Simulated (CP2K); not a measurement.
# SnH2SCl (SMILES [SH][SnH][Cl]): GFN2-xTB, part 2 of 2

CP2K 2026.2. Earlier steps stand in the parts before.

### 3 The singlet cation

molecule.xyz reads:

```xyz
5

S     -1.526830    -0.666570    -0.414360
Sn     0.428290     0.414250     0.730750
Cl     1.695080    -1.439770     1.469640
H     -1.990830     0.427000    -1.009330
H      1.394280     1.265100    -0.776700
```

job.py reads:

```python
import numpy as np
from ase.io import read
from ase.calculators.cp2k import CP2K

atoms = read("molecule.xyz")
atoms.set_cell([19.7, 18.7, 18.5])
atoms.center()
template = """
&FORCE_EVAL
 METHOD QS
 &DFT
  CHARGE 1
  MULTIPLICITY 1
  ! Quickstep
  &QS
   METHOD XTB
   EPS_DEFAULT 1.0E-10
   &XTB
    GFN_TYPE TBLITE
    &TBLITE
     METHOD GFN2
    &END TBLITE
    CHECK_ATOMIC_CHARGES F
   &END XTB
  &END QS
  &POISSON
   PERIODIC NONE
   POISSON_SOLVER ANALYTIC
  &END POISSON
  ! self-consistent field
  &SCF
   SCF_GUESS ATOMIC
   EPS_SCF 1.0E-07
   MAX_SCF 150
   ADDED_MOS 4
   &DIAGONALIZATION
    ALGORITHM STANDARD
   &END DIAGONALIZATION
   &MIXING
    METHOD DIRECT_P_MIXING
    ALPHA 0.4
   &END MIXING
   &SMEAR ON
    METHOD FERMI_DIRAC
    ELECTRONIC_TEMPERATURE [K] 300
   &END SMEAR
  &END SCF
  ! extra output
  &PRINT
   &MOMENTS
    PERIODIC F
    REFERENCE COM
    MAX_MOMENT 1
   &END MOMENTS
   &MO ON
    ENERGIES T
    OCCUPATION_NUMBERS T
    NDIGITS 6
    &EACH
     QS_SCF 0
    &END EACH
    ADD_LAST NUMERIC
   &END MO
   &HIRSHFELD OFF
   &END HIRSHFELD
  &END PRINT
 &END DFT
 ! atoms, cell and kinds
 &SUBSYS
 &END SUBSYS
&END FORCE_EVAL
"""
calc = CP2K(command="cp2k.psmp -s", label="qs", inp=template, basis_set=None, basis_set_file=None, potential_file=None, pseudo_potential=None, xc=None, cutoff=None, max_scf=None, charge=None, uks=False,
            force_eval_method=None, print_level="LOW", poisson_solver=None, stress_tensor=False)
atoms.calc = calc
e = atoms.get_potential_energy()
f = atoms.get_forces()
print(f"energy = {e:.6f} eV")
print("forces (eV/angstrom):")
for s, v in zip(atoms.get_chemical_symbols(), f):
    print(f"{s:2s} {v[0]:10.5f} {v[1]:10.5f} {v[2]:10.5f}")
```

The run is started by

```
$ OMP_NUM_THREADS=1 python job.py
```

Log:

```text
energy = -285.324457 eV
forces (eV/angstrom):
S     0.35271    0.19281    0.53126
Sn    0.41304   -1.30827   -0.91669
Cl   -0.34599    0.66048    0.14362
H    -0.22520    0.23851   -0.19166
H    -0.19456    0.21647    0.43346
```

qs.out:

```text
CP2K| version string:                                       CP2K version 2026.2
 CP2K| Input file name                                                    qs.inp

 GLOBAL| Basis set file name                                           BASIS_SET
 GLOBAL| Potential file name                                           POTENTIAL
 GLOBAL| Coordinate file name                                      __STD_INPUT__
 GLOBAL| Method name                                                        CP2K
 GLOBAL| Project name                                                         qs
 GLOBAL| Run type                                                   ENERGY_FORCE
 GLOBAL| FFT library                                                       FFTW3
 GLOBAL| Diagonalization library                                       ScaLAPACK
 GLOBAL| Global print level                                                  LOW
 GLOBAL| Total number of message passing processes                             1
 GLOBAL| Number of threads for this process                                    1
 GLOBAL| CPU model name                                                  UNKNOWN

 GENERATE|  Preliminary Number of Bonds generated:                             0
 GENERATE|  Achieved consistency in connectivity generation.

 *** WARNING in qs_kind_types.F:2330 :: Information provided in the input ***
 *** file regarding BASIS for KIND <S> will be ignored!                   ***

 *** WARNING in qs_kind_types.F:2330 :: Information provided in the input ***
 *** file regarding BASIS for KIND <Sn> will be ignored!                  ***

 *** WARNING in qs_kind_types.F:2330 :: Information provided in the input ***
 *** file regarding BASIS for KIND <Cl> will be ignored!                  ***

 *** WARNING in qs_kind_types.F:2330 :: Information provided in the input ***
 *** file regarding BASIS for KIND <H> will be ignored!                   ***

                  #####   #####        #     #   #     #       #
                 #     # #     #      #    ##### #     #   # #####  ####
                 #     # #           #       #   ###   #       #   #    #
                 #     #  #####     #        #   #  #  #   #   #   ######
                 #   # #       #   #         #   #   # #   #   #   #
                 #    #  #     #  #          #   #  #  # # #   #    #   #
                  #### #  #####  #           #   ###   ##  #   #     ###

                                   GFN2-xTB
                                 Version 0.0

 TOTAL NUMBERS AND MAXIMUM NUMBERS

  Total number of            - Atomic kinds:                                   4
                             - Atoms:                                          5
                             - Shell sets:                                    11
                             - Shells:                                        11
                             - Primitive Cartesian functions:                 39
                             - Cartesian basis functions:                     32
                             - Spherical basis functions:                     29

  Maximum angular momentum of the orbital basis functions:                     2

 SCF PARAMETERS         Density guess:                                    ATOMIC
                        --------------------------------------------------------
                        max_scf:                                             150
                        max_scf_history:                                       0
                        max_diis:                                              4
                        --------------------------------------------------------
                        eps_scf:                                        1.00E-07
                        eps_scf_history:                                0.00E+00
                        eps_diis:                                       1.00E-01
                        eps_eigval:                                     1.00E-05
                        --------------------------------------------------------
                        level_shift [a.u.]:                             0.000000
                        added MOs                                        20    0
                        --------------------------------------------------------
                        Mixing method:                           DIRECT_P_MIXING
                        --------------------------------------------------------
                        Smear method:                                FERMI_DIRAC
                        Electronic temperature [K]:                        300.0
                        Electronic temperature [a.u.]:                  9.50E-04
                        Accuracy threshold:                             1.00E-10
                        --------------------------------------------------------
                        No outer SCF

 Extrapolation method: initial_guess

 Number of electrons:                                                         18
 Number of occupied orbitals:                                                 10
 Number of molecular orbitals:                                                29

 Number of orbital functions:                                                 29
 Number of independent orbital functions:                                     29

 SCF WAVEFUNCTION OPTIMIZATION

  Step     Update method      Time    Convergence         Total energy    Change
  ------------------------------------------------------------------------------
     1 TBLite/Diag 0.40E+00    0.0     1.79237910        20.4016006323  2.04E+01
     2 TBLite/Diag 0.40E+00    0.0     2.11039259        -2.6833550015 -2.31E+01
     3 TBLite/Diag 0.40E+00    0.0     2.05513946        -4.3664404160 -1.68E+00
     4 TBLite/Diag 0.40E+00    0.0     2.26474035        -9.3141131814 -4.95E+00
     5 TBLite/Diag 0.40E+00    0.0     0.14506591        -9.7309685452 -4.17E-01
     6 TBLite/Diag 0.40E+00    0.0     0.86721496        -9.9384283072 -2.07E-01
     7 TBLite/Diag 0.40E+00    0.0     0.23588914       -10.0083708160 -6.99E-02
     8 TBLite/Diag 0.40E+00    0.0     0.09741735       -10.0268598883 -1.85E-02
     9 TBLite/Diag 0.40E+00    0.0     0.11849042       -10.2214137584 -1.95E-01
    10 TBLite/Diag 0.40E+00    0.0     0.03159457       -10.2525398952 -3.11E-02
    11 TBLite/Diag 0.40E+00    0.0     0.03003009       -10.2866955538 -3.42E-02
    12 TBLite/Diag 0.40E+00    0.0     0.03898996       -10.2989894281 -1.23E-02
    13 TBLite/Diag 0.40E+00    0.0     0.22806827       -10.2995846668 -5.95E-04
    14 TBLite/Diag 0.40E+00    0.0     0.20651259       -10.3706865951 -7.11E-02
    15 TBLite/Diag 0.40E+00    0.0     0.03501616       -10.3689171690  1.77E-03
    16 TBLite/Diag 0.40E+00    0.0     0.41033358       -10.4288534539 -5.99E-02
    17 TBLite/Diag 0.40E+00    0.0     0.02046538       -10.4215709109  7.28E-03
    18 TBLite/Diag 0.40E+00    0.0     0.01749308       -10.4145307077  7.04E-03
    19 TBLite/Diag 0.40E+00    0.0     0.10176501       -10.4672793005 -5.27E-02
    20 TBLite/Diag 0.40E+00    0.0     0.01973185       -10.4708457117 -3.57E-03
    21 TBLite/Diag 0.40E+00    0.0     0.01854457       -10.4742470723 -3.40E-03
    22 TBLite/Diag 0.40E+00    0.0     0.09969988       -10.4831303011 -8.88E-03
    23 TBLite/Diag 0.40E+00    0.0     0.03852002       -10.4840272754 -8.97E-04
    24 TBLite/Diag 0.40E+00    0.0     0.03806667       -10.4836645264  3.63E-04
    25 TBLite/Diag 0.40E+00    0.0     0.03926912       -10.4842398250 -5.75E-04
    26 TBLite/Diag 0.40E+00    0.0     0.02504520       -10.4849479365 -7.08E-04
    27 TBLite/Diag 0.40E+00    0.0     0.03386489       -10.4848834364  6.45E-05
    28 TBLite/Diag 0.40E+00    0.0     0.00573240       -10.4848871719 -3.74E-06
    29 TBLite/Diag 0.40E+00    0.0     0.00979583       -10.4840804398  8.07E-04
    30 TBLite/Diag 0.40E+00    0.0     0.01747579       -10.4850519816 -9.72E-04
    31 TBLite/Diag 0.40E+00    0.0     0.01169052       -10.4854180736 -3.66E-04
    32 TBLite/Diag 0.40E+00    0.0     0.00526471       -10.4854421240 -2.41E-05
    33 TBLite/Diag 0.40E+00    0.0     0.00348922       -10.4854545502 -1.24E-05
    34 TBLite/Diag 0.40E+00    0.0     0.00238182       -10.4854702776 -1.57E-05
    35 TBLite/Diag 0.40E+00    0.0     0.00138526       -10.4854725791 -2.30E-06
    36 TBLite/Diag 0.40E+00    0.0     0.00098464       -10.4854748614 -2.28E-06
    37 TBLite/Diag 0.40E+00    0.0     0.00112123       -10.4854806145 -5.75E-06
    38 TBLite/Diag 0.40E+00    0.0     0.00059534       -10.4854811001 -4.86E-07
    39 TBLite/Diag 0.40E+00    0.0     0.00050613       -10.4854812988 -1.99E-07
    40 TBLite/Diag 0.40E+00    0.0     0.00024105       -10.4854812085  9.03E-08
    41 TBLite/Diag 0.40E+00    0.0     0.00010273       -10.4854812439 -3.54E-08
    42 TBLite/Diag 0.40E+00    0.0     0.00018020       -10.4854813159 -7.20E-08
    43 TBLite/Diag 0.40E+00    0.0     0.00004877       -10.4854813195 -3.62E-09
    44 TBLite/Diag 0.40E+00    0.0     0.00008650       -10.4854813238 -4.27E-09
    45 TBLite/Diag 0.40E+00    0.0     0.00000918       -10.4854813239 -1.05E-10
    46 TBLite/Diag 0.40E+00    0.0     0.00001433       -10.4854813240 -1.47E-10
    47 TBLite/Diag 0.40E+00    0.0     0.00000167       -10.4854813240 -1.40E-11
    48 TBLite/Diag 0.40E+00    0.0     0.00000195       -10.4854813240 -2.90E-12
    49 TBLite/Diag 0.40E+00    0.0     0.00000115       -10.4854813240 -9.81E-13
    50 TBLite/Diag 0.40E+00    0.0     0.00000028       -10.4854813240 -1.46E-13
    51 TBLite/Diag 0.40E+00    0.0     0.00000031       -10.4854813240 -1.05E-13
    52 TBLite/Diag 0.40E+00    0.0     0.00000003       -10.4854813240 -1.78E-15

  *** SCF run converged in    52 steps ***

  Core Hamiltonian energy:                                    -10.56615146077026
  Repulsive potential energy:                                   0.01224884981147
  Electrostatic energy:                                         0.07183692721659
  Self-consistent dispersion energy:                           -0.00318084190213
  Non-self consistent dispersion energy:                        0.00000132116821
  Correction for halogen bonding:                               0.00000000000000
  Electronic entropic energy:                                  -0.00023611955307
  Fermi energy:                                                -0.59588583219804

  Total energy:                                               -10.48548132402918
  Total energy (extrapolated to T->0):                        -10.48536326425265

 TB_DIPOLE| Dipole type                                             non-periodic
 TB_DIPOLE| Ref. Point [Bohr]      19.50941064      17.61777905      18.28746613
 TB_DIPOLE| Moment [a.u.]          -0.57824443       0.81049708      -0.99856930
 TB_DIPOLE| Moment [Debye]         -1.46975059       2.06007789      -2.53810975
 TB_DIPOLE| Derivative [a.u.]       0.00000000       0.00000000       0.00000000

 MO| EIGENVALUES AND OCCUPATION NUMBERS
 MO|
 MO|  Index      Eigenvalue [a.u.]        Eigenvalue [eV]             Occupation
 MO|      1              -1.229971             -33.469221               2.000000
 MO|      2              -1.057766             -28.783267               2.000000
 MO|      3              -0.920929             -25.059751               2.000000
 MO|      4              -0.693121             -18.860769               2.000000
 MO|      5              -0.652322             -17.750572               2.000000
 MO|      6              -0.642712             -17.489087               2.000000
 MO|      7              -0.635453             -17.291550               2.000000
 MO|      8              -0.629045             -17.117174               2.000000
 MO|      9              -0.600129             -16.330353               1.977292
 MO|     10              -0.591642             -16.099403               0.022708
 MO|     11              -0.399331             -10.866342               0.000000
 MO|     12              -0.382975             -10.421286               0.000000
 MO|     13              -0.374646             -10.194635               0.000000
 MO|     14              -0.344505              -9.374467               0.000000
 MO|     15              -0.320206              -8.713251               0.000000
 MO|     16              -0.301598              -8.206898               0.000000
[... 5 lines of this table left out ...]
 MO|     22              -0.172496              -4.693854               0.000000
 MO|     23              -0.172093              -4.682881               0.000000
 MO|     24              -0.170094              -4.628502               0.000000
 MO|     25              -0.168018              -4.572001               0.000000
 MO|     26              -0.120892              -3.289652               0.000000
 MO|     27               0.146730               3.992738               0.000000
 MO|     28               0.270330               7.356051               0.000000
 MO|     29               0.374085              10.179359               0.000000
 MO| Sum:                                                              18.000000
 MO| E(Fermi):           -0.595886 a.u.        -16.214878 eV

 ENERGY| Total FORCE_EVAL ( QS ) energy [hartree]            -10.485481324029182

 -------------------------------------------------------------------------------
 -                                                                             -
 -                                T I M I N G                                  -
 -                                                                             -
 -------------------------------------------------------------------------------
 SUBROUTINE                       CALLS  ASD         SELF TIME        TOTAL TIME
                                MAXIMUM       AVERAGE  MAXIMUM  AVERAGE  MAXIMUM
 CP2K                                 1  1.0    0.085    0.085    0.243    0.243
 qs_forces                            1  2.0    0.000    0.000    0.141    0.141
 qs_energies                          1  3.0    0.000    0.000    0.136    0.136
 scf_env_do_scf                       1  4.0    0.000    0.000    0.130    0.130
 scf_env_do_scf_inner_loop           52  5.0    0.014    0.014    0.130    0.130
 qs_scf_new_mos                      52  6.0    0.001    0.001    0.091    0.091
 cp_dbcsr_plus_fm_fm_t               54  8.0    0.001    0.001    0.050    0.050
 calculate_dm_sparse                 53  7.0    0.000    0.000    0.050    0.050
 dbcsr_multiply_generic              54  9.0    0.003    0.003    0.038    0.038
 make_m2s                           108 10.0    0.001    0.001    0.019    0.019
 copy_dbcsr_to_fm                   105  7.5    0.001    0.001    0.017    0.017
 rebuild_ks_matrix                   53  6.9    0.000    0.000    0.016    0.016
 qs_ks_update_qs_env                 52  6.0    0.000    0.000    0.016    0.016
 build_tblite_ks_matrix              53  7.9    0.014    0.014    0.016    0.016
 qs_diis_b_step                      51  7.0    0.001    0.001    0.015    0.015
 -------------------------------------------------------------------------------

 -------------------------------------------------------------------------------
```

Wall time 1.5 s (1 thread of Arm Neoverse N1, shared host); peak memory 0.14 GiB.

### 4 Summary of results

The summary covers parts 1 to 2.

Level: GFN2-xTB.

| quantity | value |
| --- | --- |
| doublet SnH2SCl: total energy | -10.98297 Eh |
| doublet SnH2SCl: dipole moment (from atomic charges alone) | 3.28 D |
| doublet SnH2SCl: HOMO energy (highest over α and β) | -10.84 eV |
| doublet SnH2SCl: LUMO energy (lowest over α and β) | -10.44 eV |
| singlet cation: total energy | -10.48548 Eh |
| singlet cation: HOMO energy | -16.33 eV |
| singlet cation: LUMO energy | -16.10 eV |
| singlet cation: HOMO–LUMO gap | 0.23 eV |
| vertical ionisation energy (to the singlet cation) | 13.537 eV |

Removing an electron at fixed nuclei costs 13.54 eV (312 kcal/mol). Only the singlet of the ionised species was computed; a triplet could lie lower. No empirical shift is applied, and without it xTB methods put this difference several eV too high. The dipole (doublet SnH2SCl) comes from point charges on the atoms alone, without atomic dipoles, so it is partial.
